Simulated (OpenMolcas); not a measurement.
**Pa³⁺ among point charges: CASSCF and CASPT2 levels and susceptibility**

Aim: the splitting of the states of Pa³⁺ in the field of 6 point charges, its lowest levels with spin-orbit coupling and its magnetic susceptibility.

Method: state-averaged CASSCF and CASPT2, spin-orbit coupling by RASSI with atomic mean-field integrals. Code: OpenMolcas 26.06.

## 1. The atom as given

| Item | Value |
| --- | --- |
| Species | Pa³⁺ (protactinium, Z = 91, 88 electrons) |
| Basis | ANO-RCC-VTZP [9s8p6d4f2g1h], 120 functions |
| Scalar Hamiltonian | DKH2, point nucleus |
| Inactive shells | 1s 2s 2p 3s 3p 3d 4s 4p 4d 4f 5s 5p 5d 6s 6p |
| Active space | 2 electrons in 7 orbitals (5f) |
| Some configurations of this space | 5f2 |
| Orbitals | optimised for the highest spin of each parity, averaged over all roots |

The outer shells:

5f2
```
5f [↑ ][↑ ][  ][  ][  ][  ][  ]
```

The ion sits among 6 point charges of -1.5 e arranged as an octahedron (Oh), 2.47 Å from the ion.

The work runs as a chain of OpenMolcas steps in one folder; each step below is one input file. Labels, J, g values, rates, χT and fits are worked out afterwards by a script from the matrices that RASSI stores. The input lists half of the charges; inversion (Group=XYZ) makes the rest.

## 2. Basis and integrals

a.inp reads:

```
&GATEWAY
Coord
1

Pa 0.0 0.0 0.0
Basis=ANO-RCC-VTZP
Group=XYZ
NoMove
AngMom=0.0 0.0 0.0
AMFI
XField
3 Angstrom 0
2.470000 0.000000 0.000000 -1.500000
0.000000 2.470000 0.000000 -1.500000
0.000000 0.000000 2.470000 -1.500000
&SEWARD
```

On the command line:

```sh
$ OMP_NUM_THREADS=1 MOLCAS_MEM=2252 MOLCAS_PROJECT=a pymolcas a.inp > a.log
```

What it wrote:

```text
Basis set label: PA.ANO-RCC...9S8P6D4F2G1H.

      Electronic valence basis set:
      ------------------
      Associated Effective Charge  91.000000 au
      Associated Actual Charge     91.000000 au
      Nuclear Model: Point charge

      Shell  nPrim  nBasis  Cartesian Spherical Contaminant
         s      27       9        X
         p      24       8        X
         d      18       6                 X
         f      14       4                 X
         g       6       2                 X
         h       3       1                 X
                  Relativistic Douglas-Kroll-Hess integrals:
                    - DKH order of Hamiltonian: 2
                    - DKH order of Properties : 0
                  Atomic mean-field integrals
```

## 3. CASSCF: triplets of even parity, 21 roots

a.inp reads:

```
&RASSCF
FileOrb=start.orb
Symmetry=1
Spin=3
nActEl=2 0 0
Inactive=21 22
Ras2=0 7
CIRoot=21 21 1
SDav=21
CIMx=300
Iter=120 100
PrWF=0.3
OrbListing=Nothing
MaxOrb=0
>>> COPY $Project.JobIph JOB001
```

start.orb holds the contracted functions of the basis, ordered by shell, or the orbitals of the step before.

What it wrote (excerpt; [...] marks lines left out):

```text
[...]
      Number of active orbitals                  7
[...]
      Spin quantum number                      1.0
[...]
      Active orbitals                            0   7
[...]
      Number of CSFs                            21
      Number of root(s) required                21
[...]
      Convergence after 13 iterations
[...]
      Natural orbitals and occupation numbers for root  1
      sym 2:   0.043926   0.494205   0.461869   0.000000   0.461869   0.494205   0.043926
      Natural orbitals and occupation numbers for root  2
      sym 2:   0.042988   0.498128   0.458884   0.458884   0.042988   0.000000   0.498128
      Natural orbitals and occupation numbers for root  3
      sym 2:   0.458932   0.498063   0.498063   0.043004   0.000000   0.043004   0.458932
::    RASSCF root number  1 Total energy: -27182.29225917
::    RASSCF root number  2 Total energy: -27182.29225917
::    RASSCF root number  3 Total energy: -27182.29225917
[...]
::    RASSCF root number 18 Total energy: -27182.26340197
::    RASSCF root number 19 Total energy: -27182.20171406
::    RASSCF root number 20 Total energy: -27182.20171406
::    RASSCF root number 21 Total energy: -27182.20171406
```

## 4. CASSCF: singlets of even parity, 28 roots

a.inp reads:

```
&RASSCF
FileOrb=start.orb
Symmetry=1
Spin=1
nActEl=2 0 0
Inactive=21 22
Ras2=0 7
CIRoot=28 28 1
SDav=28
CIMx=300
Iter=120 100
PrWF=0.3
OrbListing=Nothing
MaxOrb=0
CIOnly
>>> COPY $Project.JobIph JOB002
```

On the command line:

```sh
$ OMP_NUM_THREADS=1 MOLCAS_MEM=2252 MOLCAS_PROJECT=a pymolcas a.inp > a.log
```

What it wrote (excerpt; [...] marks lines left out):

```text
[...]
      Number of active orbitals                  7
[...]
      Spin quantum number                      0.0
[...]
      Active orbitals                            0   7
[...]
      Number of CSFs                            28
      Number of root(s) required                28
[...]
      Natural orbitals and occupation numbers for root  1
      sym 2:   0.007877   1.477175   0.007877   0.166398   0.007877   0.166398   0.166398
      Natural orbitals and occupation numbers for root  2
      sym 2:   0.607026   0.607026   0.195922  -0.000000   0.197052   0.197052   0.195922
      Natural orbitals and occupation numbers for root  3
      sym 2:   0.197031   0.675290  -0.000000   0.127678   0.127678   0.675290   0.197031
::    RASSCF root number  1 Total energy: -27182.27114948
::    RASSCF root number  2 Total energy: -27182.26830983
::    RASSCF root number  3 Total energy: -27182.26830983
[...]
::    RASSCF root number 25 Total energy: -27182.20234316
::    RASSCF root number 26 Total energy: -27182.20044042
::    RASSCF root number 27 Total energy: -27182.20044042
::    RASSCF root number 28 Total energy: -27182.09340886
```

CIOnly: the orbitals of an earlier block are kept, and only the CI is solved.

## 5. RASSI: spin-orbit coupling between the states

a.inp reads:

```
&RASSI
NrOfJobIphs=2 21 28
1 2 3 4 5 6 7 8 9 10 11 12 13 14 15 16 17 18 19 20 21
1 2 3 4 5 6 7 8 9 10 11 12 13 14 15 16 17 18 19 20 21 22 23 24 25 26 27
28
IphNames
JOB001
JOB002
EJob
SpinOrbit
DIPRint=1.0
SOCoupling=1000.0
Subsets=2
Property=9
'ANGMOM' 1 'ANGMOM' 2 'ANGMOM' 3 'MLTPL  1' 1 'MLTPL  1' 2 'MLTPL  1' 3
'AMFI' 1 'AMFI' 2 'AMFI' 3
SOProperty=3
'ANGMOM' 1 'ANGMOM' 2 'ANGMOM' 3
```

What it wrote (excerpt; [...] marks lines left out):

```text
SPIN-FREE ENERGIES:
  (Shifted by EMIN (a.u.) =     -27182.2922591670)
 SF State       Relative EMIN(au)   Rel lowest level(eV)    D:o, cm**(-1)      L_eff
     1             0.0000000000        0.0000000000              0.0000         4.9
     2             0.0000000000        0.0000000000              0.0000         4.9
     3             0.0000000000        0.0000000000              0.0000         4.9
     4             0.0033613951        0.0914682207            737.7410         4.9
     5             0.0033613951        0.0914682207            737.7410         4.9
     6             0.0033613956        0.0914682332            737.7411         4.9
     7             0.0072692207        0.1978055717           1595.4095         4.7
     8             0.0072692207        0.1978055717           1595.4095         4.7
     9             0.0072692207        0.1978055717           1595.4095         4.7
    10             0.0088104667        0.2397450123           1933.6739         4.9
[...]
Eigenvalues of complex Hamiltonian:
   -----------------------------------
  (Shifted by EMIN (a.u.) =     -27182.2922591670)
 SO State       Relative EMIN(au)   Rel lowest level(eV)    D:o, cm**(-1)     J-value
     1            -0.0256292245        0.0000000000              0.0000         3.2
     2            -0.0229475222        0.0729728363            588.5656         3.7
     3            -0.0229475223        0.0729728342            588.5656         1.6
     4            -0.0229475221        0.0729728396            588.5656         3.7
     5            -0.0217158048        0.1064895736            858.8963         2.8
     6            -0.0217158043        0.1064895878            858.8964         3.4
     7            -0.0168097645        0.2399897327           1935.6477         3.4
     8            -0.0168097644        0.2399897339           1935.6477         2.9
     9            -0.0168097644        0.2399897337           1935.6477         2.9
    10            -0.0021125198        0.6399221353           5161.3201         4.0
    11            -0.0021125196        0.6399221397           5161.3201         3.3
[...]
```

Time for these steps: 26 s (1 thread of Intel Xeon Platinum 8488C (Sapphire Rapids), shared host).

Spin-free states, with their symmetry labels:

| state | degeneracy | E (cm-1) | free-ion L (%) |
| --- | --- | --- | --- |
| 3T1 | 3 | 0 | H (99) |
| 3T2 | 3 | 738 | H (98) |
| 3T1 | 3 | 1595 | H (84) |
| 3E | 2 | 1934 | H (100) |
| 1A1 | 1 | 4633 | G (95) |
| 3T1 | 3 | 5072 | F (82) |
| 1T1 | 3 | 5256 | G (97) |
| 3T2 | 3 | 5492 | F (98) |
| 1E | 2 | 5524 | G (98) |
| 3A2 | 1 | 6333 | F (100) |
| 1T2 | 3 | 6591 | G (99) |
| 1T2 | 3 | 14381 | D (96) |
| 1E | 2 | 16313 | D (89) |
| 1A1 | 1 | 17505 | I (96) |
| 1T1 | 3 | 17577 | I (97) |
| 1T2 | 3 | 17744 | I (99) |
| 1A2 | 1 | 19036 | I (100) |
| 1T2 | 3 | 19734 | I (96) |
| 3T1 | 3 | 19872 | P (99) |
| 1E | 2 | 20152 | I (88) |
| 1A1 | 1 | 43643 | S (99) |

With spin-orbit coupling:

```csv
E (cm-1),Degeneracy,Label,2S+1,J,abs mJ (%)
0.0,1,A1,3,3.97,0 (58)
588.6,3,T1,3,3.98,1 (58)
858.9,2,E,3,3.92,2 (50)
1936,3,T2,3,3.92,3 (57)
5161,3,T2,3,4.48,1 (37)
5307,3,T1,3,4.95,5 (35)
5691,2,E,3,3.83,2 (50)
6455,3,T1,3,4.84,3 (54)
6904,3,T2,3,2.94,1 (57)
7200,2,E,3,3.64,2 (50)
8538,1,A1,3,4.31,0 (52)
8982,3,T1,3,4.24,1 (43)
9179,3,T2,3,4.61,1 (35)
9298,2,E,3,5.30,0 (35)
9462,1,A2,3,4.76,2 (84)
10018,3,T2,3,5.33,1 (44)
10087,2,E,3,4.80,2 (38)
10192,3,T1,3,3.34,1 (33)
10797,1,A2,3,4.58,2 (85)
10821,3,T2,3,3.81,3 (48)
11313,3,T2,3,5.48,2 (32)
11572,3,T1,3,5.62,4 (31)
11688,1,A1,3,5.62,4 (79)
14702,1,A1,3,4.16,0 (55)
```

Powder χT (cm³ K/mol): 0.01 at 2 K, 0.02 at 5 K, 0.04 at 10 K, 0.07 at 20 K, 0.18 at 50 K, 0.37 at 100 K, 0.55 at 150 K, 0.73 at 200 K, 0.88 at 250 K, 1.01 at 300 K.

Stevens parameters of the J = 4 multiplet, 1936 cm⁻¹ wide (cm⁻¹): B40 = -5.779e-01, B44 = -2.912e+00, B60 = 3.247e-05, B64 = -9.333e-04.

## 6. CASPT2: IPEA 0.25, imaginary shift 0.1 (closed shells correlated: 6s 6p)

a.inp reads:

```
>>> COPY JOB001 $Project.JobIph
&CASPT2
Multistate=21 1 2 3 4 5 6 7 8 9 10 11 12 13 14 15 16 17 18 19 20 21
NoMult
Frozen=20 19
IPEA=0.25
Imaginary=0.1
MaxIter=60
WThr=0.0 0.3 0.05
PrWF=0.5
NoMix
>>> COPY JOB002 $Project.JobIph
&CASPT2
Multistate=28 1 2 3 4 5 6 7 8 9 10 11 12 13 14 15 16 17 18 19 20 21 22
23 24 25 26 27 28
NoMult
Frozen=20 19
IPEA=0.25
Imaginary=0.1
MaxIter=60
WThr=0.0 0.3 0.05
PrWF=0.5
NoMix
```

What it wrote:

```text
Orbital specifications:
      -----------------------

      Symmetry species                           1   2
                                                ag  au
      Frozen orbitals                           20  19
      Inactive orbitals                          1   3
      Active orbitals                            0   7
      Secondary orbitals                        36  34
      Deleted orbitals                           0   0
      Number of basis functions                 57  63
Type of calculation                        SS-CASPT2
      Fock operator                              state-specific
      IPEA shift                                 0.25
      Real shift                                 0.00
      Imaginary shift                            0.10
      The input orbitals will be transformed to quasi-canonical
Reference energy:      -27182.2922591670
      E2 (Non-variational):      -0.2473393062
      Shift correction:          -0.0003151272
      E2 (Variational):          -0.2476544334
      Total energy:          -27182.5399136004
      Residual norm:              0.0000004082
      Reference weight:           0.93167
      Contributions to the CASPT2 correlation energy
      Active & Virtual Only:         -0.0061827153
      One Inactive Excited:          -0.0918584614
      Two Inactive Excited:          -0.1492981295
Reference energy:      -27182.2922591668
      E2 (Non-variational):      -0.2473370130
      Shift correction:          -0.0003153716
      E2 (Variational):          -0.2476523845
      Total energy:          -27182.5399115513
      Residual norm:              0.0000004164
      Reference weight:           0.93167
      Contributions to the CASPT2 correlation energy
      Active & Virtual Only:         -0.0061840599
      One Inactive Excited:          -0.0918536030
      Two Inactive Excited:          -0.1492993500
::    CASPT2 Root  1     Total energy: -27182.53991360
::    CASPT2 Root  2     Total energy: -27182.53991155
::    CASPT2 Root  3     Total energy: -27182.53991117
::    CASPT2 Root  4     Total energy: -27182.53584822
::    CASPT2 Root  5     Total energy: -27182.53584974
::    CASPT2 Root  6     Total energy: -27182.53584854
::    CASPT2 Root  7     Total energy: -27182.53430636
::    CASPT2 Root  8     Total energy: -27182.53429863
::    CASPT2 Root  9     Total energy: -27182.53430121
::    CASPT2 Root 10     Total energy: -27182.53002793
::    CASPT2 Root 11     Total energy: -27182.53008965
::    CASPT2 Root 12     Total energy: -27182.52160625
::    CASPT2 Root 13     Total energy: -27182.52190734
::    CASPT2 Root 14     Total energy: -27182.52190652
::    CASPT2 Root 15     Total energy: -27182.52327103
::    CASPT2 Root 16     Total energy: -27182.52324853
::    CASPT2 Root 17     Total energy: -27182.52326197
::    CASPT2 Root 18     Total energy: -27182.52163900
::    CASPT2 Root 19     Total energy: -27182.47500360
::    CASPT2 Root 20     Total energy: -27182.47500460
::    CASPT2 Root 21     Total energy: -27182.47522106
Orbital specifications:
      -----------------------

      Symmetry species                           1   2
                                                ag  au
      Frozen orbitals                           20  19
      Inactive orbitals                          1   3
      Active orbitals                            0   7
      Secondary orbitals                        36  34
      Deleted orbitals                           0   0
      Number of basis functions                 57  63
Type of calculation                        SS-CASPT2
      Fock operator                              state-specific
      IPEA shift                                 0.25
      Real shift                                 0.00
      Imaginary shift                            0.10
      The input orbitals will be transformed to quasi-canonical
Reference energy:      -27182.2711494817
      E2 (Non-variational):      -0.2492630659
      Shift correction:          -0.0003122300
      E2 (Variational):          -0.2495752959
      Total energy:          -27182.5207247776
      Residual norm:              0.0000008912
      Reference weight:           0.93089
      Contributions to the CASPT2 correlation energy
      Active & Virtual Only:         -0.0113256108
      One Inactive Excited:          -0.0888704089
      Two Inactive Excited:          -0.1490670462
Reference energy:      -27182.2683098324
      E2 (Non-variational):      -0.2537351358
      Shift correction:          -0.0003550754
      E2 (Variational):          -0.2540902112
      Total energy:          -27182.5224000436
      Residual norm:              0.0000008818
      Reference weight:           0.91620
      Contributions to the CASPT2 correlation energy
      Active & Virtual Only:         -0.0130916015
      One Inactive Excited:          -0.0913159283
      Two Inactive Excited:          -0.1493276060
::    CASPT2 Root  1     Total energy: -27182.52072478
::    CASPT2 Root  2     Total energy: -27182.52240004
::    CASPT2 Root  3     Total energy: -27182.52201563
::    CASPT2 Root  4     Total energy: -27182.52201635
::    CASPT2 Root  5     Total energy: -27182.51809634
::    CASPT2 Root  6     Total energy: -27182.51806895
::    CASPT2 Root  7     Total energy: -27182.51512008
::    CASPT2 Root  8     Total energy: -27182.51536622
::    CASPT2 Root  9     Total energy: -27182.51526630
::    CASPT2 Root 10     Total energy: -27182.49966692
::    CASPT2 Root 11     Total energy: -27182.49966710
::    CASPT2 Root 12     Total energy: -27182.49966676
::    CASPT2 Root 13     Total energy: -27182.49329509
::    CASPT2 Root 14     Total energy: -27182.49320726
::    CASPT2 Root 15     Total energy: -27182.47752015
::    CASPT2 Root 16     Total energy: -27182.47832123
::    CASPT2 Root 17     Total energy: -27182.47832266
::    CASPT2 Root 18     Total energy: -27182.47839566
::    CASPT2 Root 19     Total energy: -27182.47555704
::    CASPT2 Root 20     Total energy: -27182.47553545
::    CASPT2 Root 21     Total energy: -27182.47552888
::    CASPT2 Root 22     Total energy: -27182.47089018
::    CASPT2 Root 23     Total energy: -27182.46171790
::    CASPT2 Root 24     Total energy: -27182.46166453
::    CASPT2 Root 25     Total energy: -27182.46171812
::    CASPT2 Root 26     Total energy: -27182.46155390
::    CASPT2 Root 27     Total energy: -27182.46128024
::    CASPT2 Root 28     Total energy: -27182.40620981
```

Time for this run: 63 s (1 thread of Intel Xeon Platinum 8488C (Sapphire Rapids), shared host).

SS-CASPT2: lowest energy less the reference's lowest, -0.2477 hartree; reference weights 0.831 to 0.932, a spread that points to intruder states, a small active space or orbitals unfit for some roots.

States without spin-orbit coupling:

| state | degeneracy | E (cm-1) | free-ion L (%) |
| --- | --- | --- | --- |
| 3T1 | 3 | 0 | H (99) |
| 3T2 | 3 | 892 | H (98) |
| 3T1 | 3 | 1231 | H (84) |
| 3E | 2 | 2163 | H (100) |
| 3T2 | 3 | 3655 | F (98) |
| 1T1 | 3 | 3900 | G (97) |
| 3T1 | 3 | 3974 | F (82) |
| 3A2 | 1 | 4010 | F (100) |
| 1A1 | 1 | 4211 | G (95) |
| 1E | 2 | 4791 | G (98) |
| 1T2 | 3 | 5413 | G (99) |
| 1T2 | 3 | 8833 | D (96) |
| 1E | 2 | 10241 | D (89) |
| 1T1 | 3 | 13512 | I (97) |
| 1A1 | 1 | 13693 | I (96) |
| 1T2 | 3 | 14128 | I (99) |
| 3T1 | 3 | 14230 | P (99) |
| 1A2 | 1 | 15149 | I (100) |
| 1T2 | 3 | 17166 | I (96) |
| 1E | 2 | 17228 | I (88) |
| 1A1 | 1 | 29344 | S (99) |

With spin-orbit coupling:

```
E (cm-1)  Degeneracy  Label  2S+1     J  abs mJ (%)
       0           1     A1     3  3.97      0 (58)
     570           3     T1     3  3.98      1 (58)
     830           2      E     3  3.92      2 (50)
    1690           3     T2     3  3.91      3 (57)
    4370           3     T2     3  2.58      1 (61)
    4650           2      E     3  2.57      2 (50)
    5410           3     T1     3  4.94      5 (34)
    5780           3     T2     3  4.67      1 (34)
    6340           2      E     3  4.65      2 (50)
    6400           3     T1     3  4.78      3 (52)
    8060           1     A1     3  4.24      0 (53)
    8230           3     T1     3  4.16      1 (48)
    8330           1     A2     3  3.15      2 (99)
    8350           3     T2     3  3.54      3 (34)
    8570           3     T1     3  3.22      3 (38)
    8730           2      E     3  4.23      2 (47)
    9130           3     T2     3  3.72      3 (49)
    9650           2      E     3  5.75      0 (41)
    9820           3     T2     3  5.85      1 (53)
   10250           1     A2     3  5.84      2 (70)
   11040           3     T2     3  5.83      5 (36)
   11100           3     T1     3  5.81      4 (33)
   11130           1     A1     3  5.72      4 (81)
   13880           1     A1     3  4.10      0 (56)
```

Powder χT (cm³ K/mol): 0.01 at 2 K, 0.02 at 5 K, 0.04 at 10 K, 0.08 at 20 K, 0.19 at 50 K, 0.38 at 100 K, 0.57 at 150 K, 0.75 at 200 K, 0.91 at 250 K, 1.04 at 300 K.

## 7. The methods side by side

A. CASSCF
B. SS-CASPT2, IPEA 0.25, imaginary shift 0.1 (closed shells correlated: 6s 6p)

| method | ground state | first state of that spin (cm-1) | first gap with spin-orbit (cm-1) | χT at 300 K |
| --- | --- | --- | --- | --- |
| A | 3T1 | 3T2 737.7 | 588.6 | 1.01 |
| B | 3T1 | 3T2 891.8 | 570.2 | 1.04 |

## 8. Outcome

| quantity | value |
| --- | --- |
| method | SS-CASPT2, IPEA 0.25, imaginary shift 0.1 (closed shells correlated: 6s 6p) |
| spin-free ground state | 3T1, 3-fold in its orbital part |
| first state of the same spin within the active space | 3T2 at 892 cm⁻¹ |
| lowest level | 1-fold A1 |
| next level | 570.2 cm⁻¹ |
| χT at 300 K | 1.04 cm³ K/mol |
| effective moment at 300 K | 2.89 μB |

Cost by method:

| method | time of its own steps | time with the reference |
| --- | --- | --- |
| A. CASSCF | 26 s | 26 s |
| B. SS-CASPT2, IPEA 0.25, imaginary shift 0.1, +6s 6p | 63 s | 89 s |

Times are of one thread on a shared host.

What this shows: The spin-free ground state (3T1) comes to 99 % from free-ion H terms and keeps the highest spin of the shell. The singlets rest on orbitals optimised for another spin in at least one step, which raises them against the optimised states. CASPT2 does not keep the components of a term degenerate, and the means are used. Reference weights range from 0.83 to 0.93, which points to intruder states or a small active space for some roots. This is an electrostatic model: the charges have no orbitals.
